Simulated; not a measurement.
**Ga2N: a trial structure relaxed**

Aim: relax a trial structure of Ga2N and see where it ends.

Computed with an electronic-structure code (DFT PBE, scalar-relativistic, plane waves, PAW, unless a step's input says otherwise).

## (1) The structure to begin with

It takes space group P4/mmm (No. 123, tetragonal). The conventional cell has a = 4.090 Å, b = 4.090 Å, c = 2.697 Å, α = 90.00°, β = 90.00°, γ = 90.00°. Ga (site symmetry mmm) is surrounded by 4 N at 2.45 Å and 2 Ga at 2.70 Å. N (site symmetry 4/mmm) has 8 Ga at 2.45 Å as nearest neighbours.

Structure file:

```cif
data_structure
_symmetry_space_group_name_H-M 'P4/mmm'
_symmetry_Int_Tables_number 123
_cell_length_a 4.0905
_cell_length_b 4.0905
_cell_length_c 2.6973
_cell_angle_alpha 90.000
_cell_angle_beta 90.000
_cell_angle_gamma 90.000
_cell_volume 45.13
loop_
_atom_site_label
_atom_site_type_symbol
_atom_site_symmetry_multiplicity
_atom_site_Wyckoff_symbol
_atom_site_fract_x
_atom_site_fract_y
_atom_site_fract_z
_atom_site_occupancy
Ga1 Ga 2 e 0.50000 0.00000 0.50000 1
N1 N 1 a 0.00000 0.00000 0.00000 1
```

A structure generator made this guess: species swapped into a database cell of Hg2Rh (P4/mmm, No. 123), with Ga on the Hg sites and N on the Rh sites. Lengths come from tabulated atomic sizes and are only a guess.

## (2) A first look at the guess

input.yaml reads:

```yaml
crystal:
  lattice:
    - [4.09045241, 0.0, 0.0]
    - [0.0, 4.09045241, 0.0]
    - [0.0, 0.0, 2.69726338]
  atoms:
    - { symbol: Ga, position: [0.5, 0.0, 0.5] }
    - { symbol: Ga, position: [0.0, 0.5, 0.5] }
    - { symbol: "N", position: [0.0, 0.0, 0.0] }
basis:
  ecutwfc: 420
kpoints:
  mp_grid: { grid: [4, 4, 6] }
hamiltonian:
  xc: pbe
scf:
  occupations: { method: gaussian, width: 0.1 }
  lower_state_search: "off"
output:
  forces: true
  stress: true
  eigenvalues: true
```

On the command line:

```bash
> dft run input.yaml --threads 1 --pin off --max-ram 2560MiB --backend cpu --events-out ev --progress --plain --runs-dir out
```

Standard output, cut to the lines that bear on the results:

```text
[...]
SCF converged after 8 iterations
Free energy (F): -7947.129722 eV
[...]
E sigma→0 (E₀):  -7947.119453 eV
Entropy (-TS):   -0.020540 eV (-6.847 meV/atom)
Fermi energy:    9.260202 eV
[...]
--- Forces (eV/Å), atoms counted from 1 ---
  atom   1  Ga     0.00000000    -0.00000000    -0.00000000
  atom   2  Ga     0.00000000     0.00000000     0.00000000
  atom   3  N      0.00000000     0.00000000     0.00000000
[...]
--- Stress (GPa, compression-positive) ---
       -8.793410      -0.000000       0.000000
       -0.000000      -8.793410      -0.000000
        0.000000      -0.000000      10.577008
  P = ⅓ Tr σ = -2.3366 GPa (-23.366 kbar)
--- Band table (eV; the first three rows and the last of 24) ---
  k-point 0: bands = ["-6.5726", "-5.8618", "-5.7571", "-5.7507", "-5.4676", "-5.4676", "-5.4127", "-5.3905", "-5.3905", "-5.3237", "-5.1337", "2.9477", "4.5102", "4.5102", "6.0552", "9.1132", "12.3830", "12.3830", "16.7892", "18.8484"]
[...]
```

Wall time 1.5 s (1 thread of Arm Neoverse V1, shared host); peak memory 0.29 GiB.

Read-out: pressure -2.3 GPa, largest force 0.00 eV/Å, gap on this mesh none (metal). The coarse relaxation is skipped.

## (3) Spin check on a coarse mesh

input.yaml: that of step 2 with these lines changed.

```diff
@@ -8,3 +8,3 @@
     - { symbol: Ga, position: [0.0, 0.5, 0.5] }
-    - { symbol: "N", position: [0.0, 0.0, 0.0] }
+    - { symbol: "N", position: [0.0, 0.0, 0.0], spin: 1.0 }
 basis:
@@ -22 +22,4 @@
   eigenvalues: true
+  populations: true
+magnetization:
+  spin_polarized: true
```

On the command line:

```bash
> dft run input.yaml --threads 1 --pin off --max-ram 2560MiB --backend cpu --events-out ev --progress --plain --runs-dir out
```

Standard output, cut to the lines that bear on the results:

```text
[...]
SCF converged after 18 iterations
Magnetization: 0.5437 μB (15.7718 up, 15.2282 down)
Absolute magnetization: 0.5536 μB (∫|ρ↑−ρ↓|, with the PAW one-centre terms)
Spin contamination: 0.0064 ħ² per cell (⟨S²⟩ above its minimum at these occupations)
Per-site moments (μB) at R_I (Å): [(0.025167797165912293, 1.010562505571329), (0.025167797165912404, 1.010562505571329), (0.4178466628880748, 1.010562505571329)]
Free energy (F): -7947.159375 eV
[...]
E sigma→0 (E₀):  -7947.154047 eV
Entropy (-TS):   -0.010657 eV (-3.552 meV/atom)
Fermi energy:    9.225393 eV
[...]
--- Forces (eV/Å), atoms counted from 1 ---
  atom   1  Ga     0.00000000    -0.00000000    -0.00000000
  atom   2  Ga     0.00000000     0.00000000     0.00000000
  atom   3  N      0.00000000     0.00000000     0.00000000
[...]
--- Stress (GPa, compression-positive) ---
       -9.090185      -0.000000       0.000000
       -0.000000      -9.090185       0.000000
        0.000000       0.000000      11.388721
  P = ⅓ Tr σ = -2.2639 GPa (-22.639 kbar)
--- Band table (eV; the first three rows and the last of 48) ---
  k-point 0 ↑: bands = ["-6.7373", "-5.8769", "-5.7730", "-5.7568", "-5.4796", "-5.4796", "-5.4206", "-5.4030", "-5.4030", "-5.3301", "-5.2087", "2.8220", "4.3732", "4.3732", "6.0147", "8.6581", "12.2841", "12.2841", "16.7491", "18.8300"]
[...]
--- Löwdin populations: 3 sites ---
  site symbol       q [e]    m [muB]
     0     Ga     12.7023     0.0392
     1     Ga     12.7023     0.0392
     2      N      5.5207     0.4615
  spilling = 0.002410 (of n_electrons = 31.000000)
```

Run time: 5.8 s. Hardware: 1 thread of Arm Neoverse V1, shared host; peak memory 0.3 GiB.

By site:

| atom | moment in the atom's sphere (μB) | Löwdin electrons |
| --- | --- | --- |
| Ga1 | 0.03 | 12.70 |
| Ga2 | 0.03 | 12.70 |
| N3 | 0.42 | 5.52 |

The same cell is solved with trial moments on N. The largest site moment that stays is 0.42 μB and the cell's total 0.54 μB. The workflow keeps spin only above 0.25 μB on a site, so spin is kept from here on.

## (4) Final relaxation

input.yaml reads:

```yaml
crystal:
  lattice:
    - [4.09045241, 0.0, 0.0]
    - [0.0, 4.09045241, 0.0]
    - [0.0, 0.0, 2.69726338]
  atoms:
    - { symbol: Ga, position: [0.5, 0.0, 0.5] }
    - { symbol: Ga, position: [0.0, 0.5, 0.5] }
    - { symbol: "N", position: [0.0, 0.0, 0.0], spin: 0.46 }
basis:
  ecutwfc: 420
kpoints:
  mp_grid: { grid: [12, 12, 18] }
hamiltonian:
  xc: pbe
scf:
  occupations: { method: gaussian, width: 0.1 }
output:
  forces: true
  stress: true
  eigenvalues: true
  populations: true
magnetization:
  spin_polarized: true
relax:
  adjacent_minimum: "off"
  f_tol: 0.01
  max_steps: 80
  cell: { stress_tol: 0.05 }
```

On the command line:

```bash
> dft run input.yaml --threads 1 --pin off --max-ram 2560MiB --backend cpu --events-out ev --progress --plain --runs-dir out
```

Standard output:

```text
Warning: RAYON_NUM_THREADS=1 ignored (pool sized by the plan → 1); use --threads N
Engine: dft, aarch64-unknown-linux-gnu
Pseudopotentials: kind: paw
Pseudopotential: Ga, paw, valence charge 13, recommended cutoff 420 eV (normal), Ga.paw
Pseudopotential: N, paw, valence charge 5, recommended cutoff 420 eV (normal), N.paw
Functional definition: PBE
  parameter kappa = 0.804
  parameter beta = 0.06672455060314922
  exchange = pbe_x(kappa = kappa, mu = beta*pi^2/3)
  correlation = pbe_c(beta = beta)
Crystal: 3 atoms, lattice volume = 45.130 Å³
Basis set: ecut = 420 eV, 897 PW (Γ), exchange–correlation on 60×60×40 points (8 copies of the dense FFT grid, shifted against one another)
Bands: 20, of which v1, the nominal top of the filled ones, is band 16 counted from 1 (15 counted from 0)
Symmetry: 16 space group operations
Space group: P4/mmm (ITA 123), of the structure as read, at distance tolerance 3.6e-5 Å
Magnetic group: BNS 123.339 (UNI 999), of the structure as read, at distance tolerance 3.6e-5 Å
k-points: 280 of 2592
Non-local potential: Ga, projectors of the file, l = 0: 2, l = 1: 2, l = 2: 3, l = 3: 1
Non-local potential: N, projectors of the file, l = 0: 2, l = 1: 2, l = 2: 1
PAW form: soft (Blöchl's): semilocal exchange-correlation on the pseudo side does not see the compensation charge
PAW one-centre angular grid: Ga, 590 points (default); XC on 64 Gauss nodes
PAW one-centre angular grid: N, 110 points (default); XC on 64 Gauss nodes
Initial density: superposition of atomic densities (chi_scale 0.1, normalization cell, long waves kept (reshape's long-wave potential 0.05 eV rms))
Starting moments: Σ|m| = 0.46 μB on 1 of 3 sites
Initial wavefunctions: pseudopotential atomic-orbital guess
Functional: x = pbe(κ = 0.804, μ = 0.2195149727645171), c = pbe(β = 0.06672455060314922)
iter 1 solved again at ethr=8.33e-4 eV; its pass at ethr=3.10e-3 eV (dr2=2.58e-1 eV) is discarded
SCF iter   1: F=—  HF=-7947.190035 eV  |F-HF|=—  |Δ(HF+E_count)|=         —  Δρ=1.91e-2 (↑1.91e-2 ↓1.64e-2)  dr2=2.57e-1  dr2_m=7.71e-3  M=0.407 μB ∫|m|=0.413 μB  β_m=0.30  ethr=8.33e-4  ⟨swp⟩=1.0  Hψ=60429  notcnv=0
preconditioner: auto → Kerker (q_TF=auto, 2.563 Å⁻¹)  [metal: Δε(μ)=0.001 eV  Ē_g=15.668 eV  σ=0.100 eV  W_gap=0.00  n_scr=10 (ndim 8)  ℏωp=30.8 eV  f_vac=0.000  D(μ)=2.05/eV (n_scr^D=18)]
spin=Collinear: Kerker preconditioning applied to the charge; magnetization (m = ρ↑ − ρ↓) channel mixes plain (no charge-response kernel on spin).
SCF iter   2: F=—  HF=-7947.164091 eV  |F-HF|=—  |Δ(HF+E_count)|=   2.59e-2  Δρ=1.26e-2 (↑1.26e-2 ↓1.08e-2)  dr2=7.77e-2  dr2_m=5.24e-3  M=0.417 μB ∫|m|=0.425 μB  β_m=0.30  ethr=8.28e-4  ⟨swp⟩=2.0  Hψ=13415  notcnv=0
SCF iter   3: F=—  HF=-7947.158294 eV  |F-HF|=—  |Δ(HF+E_count)|=   5.80e-3  Δρ=6.82e-3 (↑6.82e-3 ↓5.77e-3)  dr2=2.45e-2  dr2_m=3.28e-3  M=0.416 μB ∫|m|=0.425 μB  β_m=0.30  ethr=2.51e-4  ⟨swp⟩=1.8  Hψ=12209  notcnv=0
SCF iter   4: F=—  HF=-7947.157028 eV  |F-HF|=—  |Δ(HF+E_count)|=   1.27e-3  Δρ=2.78e-3 (↑2.07e-3 ↓2.78e-3)  dr2=1.20e-3  dr2_m=2.04e-3  M=0.415 μB ∫|m|=0.423 μB  β_m=0.30  ethr=7.91e-5  ⟨swp⟩=1.4  Hψ=11843  notcnv=0
SCF iter   5: F=—  HF=-7947.158570 eV  |F-HF|=—  |Δ(HF+E_count)|=   1.54e-3  Δρ=2.23e-3 (↑1.73e-3 ↓2.23e-3)  dr2=7.20e-4  dr2_m=1.38e-3  M=0.413 μB ∫|m|=0.422 μB  β_m=0.30  ethr=3.87e-6  ⟨swp⟩=1.5  Hψ=12053  notcnv=0
SCF iter   6: F=—  HF=-7947.159354 eV  |F-HF|=—  |Δ(HF+E_count)|=   7.84e-4  Δρ=1.76e-3 (↑1.76e-3 ↓1.33e-3)  dr2=5.21e-5  dr2_m=9.63e-4  M=0.411 μB ∫|m|=0.421 μB  β_m=0.30  ethr=2.32e-6  ⟨swp⟩=2.0  Hψ=15654  notcnv=0
SCF iter   7: F=—  HF=-7947.159934 eV  |F-HF|=—  |Δ(HF+E_count)|=   5.81e-4  Δρ=1.31e-3 (↑1.31e-3 ↓1.19e-3)  dr2=1.78e-5  dr2_m=6.42e-4  M=0.410 μB ∫|m|=0.420 μB  β_m=0.30  ethr=1.68e-7  ⟨swp⟩=2.0  Hψ=20032  notcnv=0
Mixer restart at iter 7: flushing history
spin-set hold released at iteration 7 (site moments contracting): the magnetisation degrees of freedom join the quasi-Newton model from the next iteration; the mixer history was flushed
SCF iter   8: F=—  HF=-7947.160248 eV  |F-HF|=—  |Δ(HF+E_count)|=   3.14e-4  Δρ=1.06e-3 (↑1.06e-3 ↓9.88e-4)  dr2=1.41e-5  dr2_m=4.32e-4  M=0.409 μB ∫|m|=0.419 μB  β_m=0.52  ethr=5.73e-8  ⟨swp⟩=2.0  Hψ=19846  notcnv=0
SCF iter   9: F=—  HF=-7947.160825 eV  |F-HF|=—  |Δ(HF+E_count)|=   5.78e-4  Δρ=2.94e-4 (↑2.44e-4 ↓2.94e-4)  dr2=4.19e-6  dr2_m=2.94e-5  M=0.404 μB ∫|m|=0.414 μB  β_m=0.80  ethr=4.56e-8  ⟨swp⟩=2.9  Hψ=21126  notcnv=0
SCF iter  10: F=—  HF=-7947.160856 eV  |F-HF|=—  |Δ(HF+E_count)|=   3.06e-5  Δρ=7.54e-5 (↑7.54e-5 ↓4.18e-5)  dr2=3.93e-6  dr2_m=9.08e-7  M=0.401 μB ∫|m|=0.412 μB  β_m=0.80  ethr=1.35e-8  ⟨swp⟩=2.2  Hψ=20465  notcnv=0
SCF iter  11: F=—  HF=-7947.160856 eV  |F-HF|=—  |Δ(HF+E_count)|=   3.61e-7  Δρ=5.04e-5 (↑1.73e-5 ↓5.04e-5)  dr2=7.01e-7  dr2_m=4.18e-7  M=0.401 μB ∫|m|=0.411 μB  β_m=0.89  ethr=1.27e-8  ⟨swp⟩=2.0  Hψ=19808  notcnv=0
SCF iter  12: F=—  HF=-7947.160857 eV  |F-HF|=—  |Δ(HF+E_count)|=   2.83e-7  Δρ=2.37e-5 (↑2.20e-5 ↓2.37e-5)  dr2=3.94e-8  dr2_m=2.07e-7  M=0.400 μB ∫|m|=0.410 μB  β_m=0.94  ethr=3.23e-10  ⟨swp⟩=3.0  Hψ=40924  notcnv=0
SCF iter  13: F=—  HF=-7947.160857 eV  |F-HF|=—  |Δ(HF+E_count)|=   3.54e-7  Δρ=1.67e-5 (↑4.59e-6 ↓1.67e-5)  dr2=1.54e-7  dr2_m=3.62e-8  M=0.399 μB ∫|m|=0.409 μB  β_m=0.84  ethr=1.27e-10  ⟨swp⟩=4.5  Hψ=43665  notcnv=0
SCF iter  14: F=—  HF=-7947.160857 eV  |F-HF|=—  |Δ(HF+E_count)|=   1.50e-8  Δρ=4.85e-6 (↑4.76e-6 ↓4.85e-6)  dr2=1.19e-8  dr2_m=5.78e-9  M=0.399 μB ∫|m|=0.409 μB  β_m=0.90  ethr=1.27e-10  ⟨swp⟩=2.1  Hψ=40424  notcnv=0
SCF iter  15: F=—  HF=-7947.160857 eV  |F-HF|=—  |Δ(HF+E_count)|=   2.67e-9  Δρ=1.33e-6 (↑9.97e-7 ↓1.33e-6)  dr2=1.92e-9  dr2_m=3.95e-10  M=0.399 μB ∫|m|=0.409 μB  β_m=0.95  ethr=3.83e-11  ⟨swp⟩=3.1  Hψ=30901  notcnv=0
SCF iter  16: F=-7947.160857 eV  HF=-7947.160857 eV  |F-HF|=9.28e-11  |Δ(HF+E_count)|=  1.21e-10  Δρ=2.83e-7 (↑1.89e-7 ↓2.83e-7)  dr2=1.84e-10  dr2_m=7.73e-12  M=0.399 μB ∫|m|=0.409 μB  ethr=6.20e-12  ⟨swp⟩=3.0  Hψ=28703  notcnv=0
the search or the solves at the SCF's close seem to have found levels that the self-consistency loop had missed (the run counts 1). By its estimate they hold under 1e-12 electrons; where the run keeps them, the occupations were computed again with them
SCF 1 converged in 16 iterations: F = -7947.160857 eV  dr2 = 1.84e-10
relax step   1: F+E_penalty+E_count = -7947.16085695 eV  Δ(F+E_penalty+E_count) = +0.000e0 eV  max|allowed force component| = 1.112e-28 eV/Å  Δτ_max = 0.0000 Å  P = -2.201 GPa  Ω = 45.130 Å³  (16 SCF iters, dr2 threshold 1.00e-7 eV, accepted)
[... from here on, the SCF cycles and remarks between the steps are left out ...]
relax step   2: F+E_penalty+E_count = -7947.52426012 eV  Δ(F+E_penalty+E_count) = -3.634e-1 eV  max|allowed force component| = 1.916e-29 eV/Å  Δτ_max = 0.0000 Å  P = -2.522 GPa  Ω = 43.749 Å³  energy of the carried Pulay correction = +1.769e-3 eV  (10 SCF iters, dr2 threshold 3.00e-7 eV, accepted)
relax step   3: F+E_penalty+E_count = -7947.77801193 eV  Δ(F+E_penalty+E_count) = -2.538e-1 eV  max|allowed force component| = 5.193e-30 eV/Å  Δτ_max = 0.0000 Å  P = +1.884 GPa  Ω = 41.338 Å³  energy of the carried Pulay correction = +5.198e-3 eV  (9 SCF iters, dr2 threshold 3.00e-7 eV, accepted)
relax step   4: F+E_penalty+E_count = -7947.82945128 eV  Δ(F+E_penalty+E_count) = -5.144e-2 eV  max|allowed force component| = 3.024e-30 eV/Å  Δτ_max = 0.0000 Å  P = +0.353 GPa  Ω = 41.941 Å³  energy of the carried Pulay correction = +4.026e-3 eV  (8 SCF iters, dr2 threshold 3.00e-7 eV, accepted)
relax step   5: F+E_penalty+E_count = -7947.83001334 eV  Δ(F+E_penalty+E_count) = -5.621e-4 eV  max|allowed force component| = 1.578e-30 eV/Å  Δτ_max = 0.0000 Å  P = -0.011 GPa  Ω = 42.085 Å³  energy of the carried Pulay correction = +3.771e-3 eV  (7 SCF iters, dr2 threshold 3.00e-7 eV, accepted)
relax step   6: F+E_penalty+E_count = -7947.84669430 eV  Δ(F+E_penalty+E_count) = -1.668e-2 eV  max|allowed force component| = 5.206e-29 eV/Å  Δτ_max = 0.0000 Å  P = +0.477 GPa  Ω = 42.085 Å³  stress off target by 1.56e0 GPa  SCF on the basis re-selected at this cell (its energy is not comparable with the rows above)  (10 SCF iters)
relax step   7: F+E_penalty+E_count = -7947.84870689 eV  Δ(F+E_penalty+E_count) = -2.013e-3 eV  max|allowed force component| = 2.108e-30 eV/Å  Δτ_max = 0.0000 Å  P = +0.158 GPa  Ω = 42.257 Å³  energy of the carried Pulay correction = -2.913e-4 eV  (7 SCF iters, dr2 threshold 3.00e-7 eV, accepted)
relax step   8: F+E_penalty+E_count = -7947.84867999 eV  Δ(F+E_penalty+E_count) = +2.691e-5 eV  max|allowed force component| = 2.202e-30 eV/Å  Δτ_max = 0.0000 Å  P = +0.019 GPa  Ω = 42.324 Å³  energy of the carried Pulay correction = -3.991e-4 eV  (5 SCF iters, dr2 threshold 2.46e-7 eV, accepted)
relax step   9: F+E_penalty+E_count = -7947.84913353 eV  Δ(F+E_penalty+E_count) = -4.535e-4 eV  max|allowed force component| = 4.207e-30 eV/Å  Δτ_max = 0.0000 Å  P = +0.030 GPa  Ω = 42.324 Å³  stress off target by 5.36e-2 GPa  SCF on the basis re-selected at this cell (its energy is not comparable with the rows above)  (7 SCF iters)
relax step  10: F+E_penalty+E_count = -7947.84911389 eV  Δ(F+E_penalty+E_count) = +1.964e-5 eV  max|allowed force component| = 4.207e-30 eV/Å  Δτ_max = 0.0000 Å  P = +0.001 GPa  Ω = 42.338 Å³  energy of the carried Pulay correction = -2.201e-5 eV  (4 SCF iters, dr2 threshold 7.17e-9 eV, accepted)
relax step  11: F+E_penalty+E_count = -7947.84913999 eV  Δ(F+E_penalty+E_count) = -2.610e-5 eV  max|allowed force component| = 4.339e-30 eV/Å  Δτ_max = 0.0000 Å  P = +0.001 GPa  Ω = 42.338 Å³  stress off target by 1.31e-3 GPa  SCF on the basis re-selected at this cell (its energy is not comparable with the rows above)  (5 SCF iters)
basis re-selected at this cell: Δ(F+E_penalty+E_count) = -2.610e-5 eV, ΔP = +0.000 GPa vs the last step (what re-selecting the basis moved, of the pressure what is left beyond the Pulay correction that the steps carried, after the strain that the cell walked since its last selection, with what the two solves' SCF thresholds leave and, on support functions, any second-order correction that the steps lacked; it is no measure of the basis error at this ecutwfc). This SCF's stress stands 1.31e-3 GPa from its target on what of the cell is left free (relax.cell.stress_tol is 5.00e-2 GPa) and its largest allowed force component is 4.34e-30 eV/Å (relax.f_tol is 1.00e-2 eV/Å): within both
SCF converged after 5 iterations
Magnetization: 0.0000 μB (15.5000 up, 15.5000 down)
Absolute magnetization: 0.0000 μB (∫|ρ↑−ρ↓|, with the PAW one-centre terms)
Spin contamination: 0.0000 ħ² per cell (⟨S²⟩ above its minimum at these occupations)
Per-site moments (μB) at R_I (Å): [(3.215877033622998e-9, 0.996676101475444), (3.2158768421468503e-9, 0.996676101475444), (5.100268771403721e-8, 0.996676101475444)]
Free energy (F): -7947.849140 eV
Harris-Foulkes:  -7947.849140 eV  (|F-HF|=5.46e-12)
Internal energy: -7947.842301 eV  (E = F + TS)
E sigma→0 (E₀):  -7947.845721 eV
Entropy (-TS):   -0.006839 eV (-2.280 meV/atom)
Fermi energy:    10.362997 eV
--- Per-component energies (eV) ---
  E_band       = -48.934739
  E_kinetic    = 354.959142
  E_local      = -3741.372138  (includes V_loc(G=0)·N_el)
  E_nonlocal   = 895.641995
  E_hartree    = 1735.526901
  E_xc         = -197.118255
  E_vxc        = -190.669394  (∫ρ·V_xc dr)
  E_paw        = -4102.695567  (= ΣΔE_a)
  E_vpaw       = -838.547986  (= ΣTr[D̂ρ^β])
  E_aug_tail   = -0.000238  (compensation charges beyond the density's cutoff)
  E_ewald      = -2892.784140
  E_smearing   = -0.006839  (= −TS)
  E_closure    = 0.000000  (closes the sum)
  Σ components = -7947.849140   (vs F -7947.849140, Δ=0.00e0)
--- Forces (eV/Å), atoms counted from 1 ---
  atom   1  Ga    -0.00000000    -0.00000000     0.00000000
  atom   2  Ga     0.00000000     0.00000000     0.00000000
  atom   3  N      0.00000000     0.00000000     0.00000000
  max |Σ_I F_I| component: 5.92e-30 eV/Å
--- Stress (GPa, compression-positive) ---
        0.001314       0.000000       0.000000
        0.000000       0.001314      -0.000000
        0.000000      -0.000000       0.000975
  P = ⅓ Tr σ = 0.0012 GPa (0.012 kbar)
--- Band table (eV; the first three rows and the last of 560) ---
  k-point 0 ↑: bands = ["-5.8122", "-5.2199", "-5.0508", "-4.8194", "-4.8194", "-4.7028", "-4.6124", "-4.6124", "-4.5590", "-4.5173", "-4.3409", "4.0141", "6.2048", "6.2048", "7.6780", "10.0275", "14.1467", "14.1467", "16.1309", "17.6755"]
  k-point 1 ↑: bands = ["-5.7881", "-5.2195", "-5.0482", "-4.8229", "-4.8229", "-4.6980", "-4.6138", "-4.6138", "-4.5506", "-4.5172", "-4.3409", "3.9162", "6.2469", "6.2469", "7.6933", "10.0691", "14.1016", "14.1016", "16.0344", "17.6344"]
  k-point 2 ↑: bands = ["-5.7185", "-5.2184", "-5.0407", "-4.8330", "-4.8330", "-4.6840", "-4.6178", "-4.6178", "-4.5242", "-4.5170", "-4.3408", "3.6350", "6.3710", "6.3710", "7.7488", "10.1944", "13.9615", "13.9615", "15.6131", "17.7856"]
  k-point 279 ↓: bands = ["-5.6190", "-5.0388", "-5.0388", "-4.9508", "-4.7084", "-4.7084", "-4.6243", "-4.6209", "-4.5063", "-4.5063", "-2.2178", "3.8520", "5.6899", "5.6899", "7.0429", "7.0429", "7.9626", "13.8887", "16.7142", "16.7142"]
--- Relaxed structure (8 steps of the walk, 8 accepted, 3 SCFs on fresh bases) ---
  F+E_penalty+E_count = -7947.84913999 eV   max|allowed force component| = 4.339e-30 eV/Å   (the final SCF, on the basis selected at the relaxed cell)
  cell:  # Å, volume = 42.3379 Å³
    - [3.66940793126893, -1.8617822350763804e-32, 2.765879262474878e-33]
    - [-1.8617822350763804e-32, 3.6694079312689305, 1.7425037074809578e-33]
    - [1.2402067007834148e-33, 1.1490150644981148e-33, 3.144397456170125]
  atoms:
    - { symbol: Ga, position: [0.5, 8.828643385808679e-36, 0.49999999999999994] }
    - { symbol: Ga, position: [-8.649536827238666e-35, 0.49999999999999994, 0.49999999999999994] }
    - { symbol: N, position: [1.6271887123728604e-34, 7.353690458634783e-36, 6.560393184286722e-35] }
--- Löwdin populations: 3 sites ---
  site symbol       q [e]    m [muB]
     0     Ga     12.6604     0.0000
     1     Ga     12.6604     0.0000
     2      N      5.6006     0.0000
  spilling = 0.002535 (of n_electrons = 31.000000)
```

Wall time 6.5 min (1 thread of Arm Neoverse V1, shared host); peak memory 0.66 GiB.

Step by step:

| step | E - E(step 1) (eV/cell) | largest force component (eV/Å) | pressure (GPa) | volume (Å³) |
| --- | --- | --- | --- | --- |
| 1 | 0.0000 | 0.0000 | -2.20 | 45.13 |
| 2 | -0.3634 | 0.0000 | -2.52 | 43.75 |
| 3 | -0.6172 | 0.0000 | 1.88 | 41.34 |
| 4 | -0.6686 | 0.0000 | 0.35 | 41.94 |
| 5 | -0.6692 | 0.0000 | -0.01 | 42.09 |
| 6 | -0.6858 | 0.0000 | 0.48 | 42.09 |
| 7 | -0.6879 | 0.0000 | 0.16 | 42.26 |
| 8 | -0.6878 | 0.0000 | 0.02 | 42.32 |
| 9 | -0.6883 | 0.0000 | 0.03 | 42.32 |
| 10 | -0.6883 | 0.0000 | 0.00 | 42.34 |
| 11 | -0.6883 | 0.0000 | 0.00 | 42.34 |

Step 1 is the start. Steps 6, 9, 11 each repeat the geometry before them on a plane-wave basis chosen anew, so the energy can jump there without any move.

|  | before | after | change |
| --- | --- | --- | --- |
| a (Å) | 4.090 | 3.669 | -10.3 % |
| b (Å) | 4.090 | 3.669 | -10.3 % |
| c (Å) | 2.697 | 3.144 | +16.6 % |
| volume (Å³/atom) | 15.04 | 14.11 | -6.2 % |
| shortest distance (Å) | 2.450 | 2.416 | -1.4 % |
| space group (0.01 Å) | P4/mmm | P4/mmm | same |

Forces and stress were held to the start's 16 operations: a distortion of lower symmetry was not tested.

By site:

| atom | Löwdin electrons |
| --- | --- |
| Ga1 | 12.66 |
| Ga2 | 12.66 |
| N3 | 5.60 |

[end of part 1 of 2]
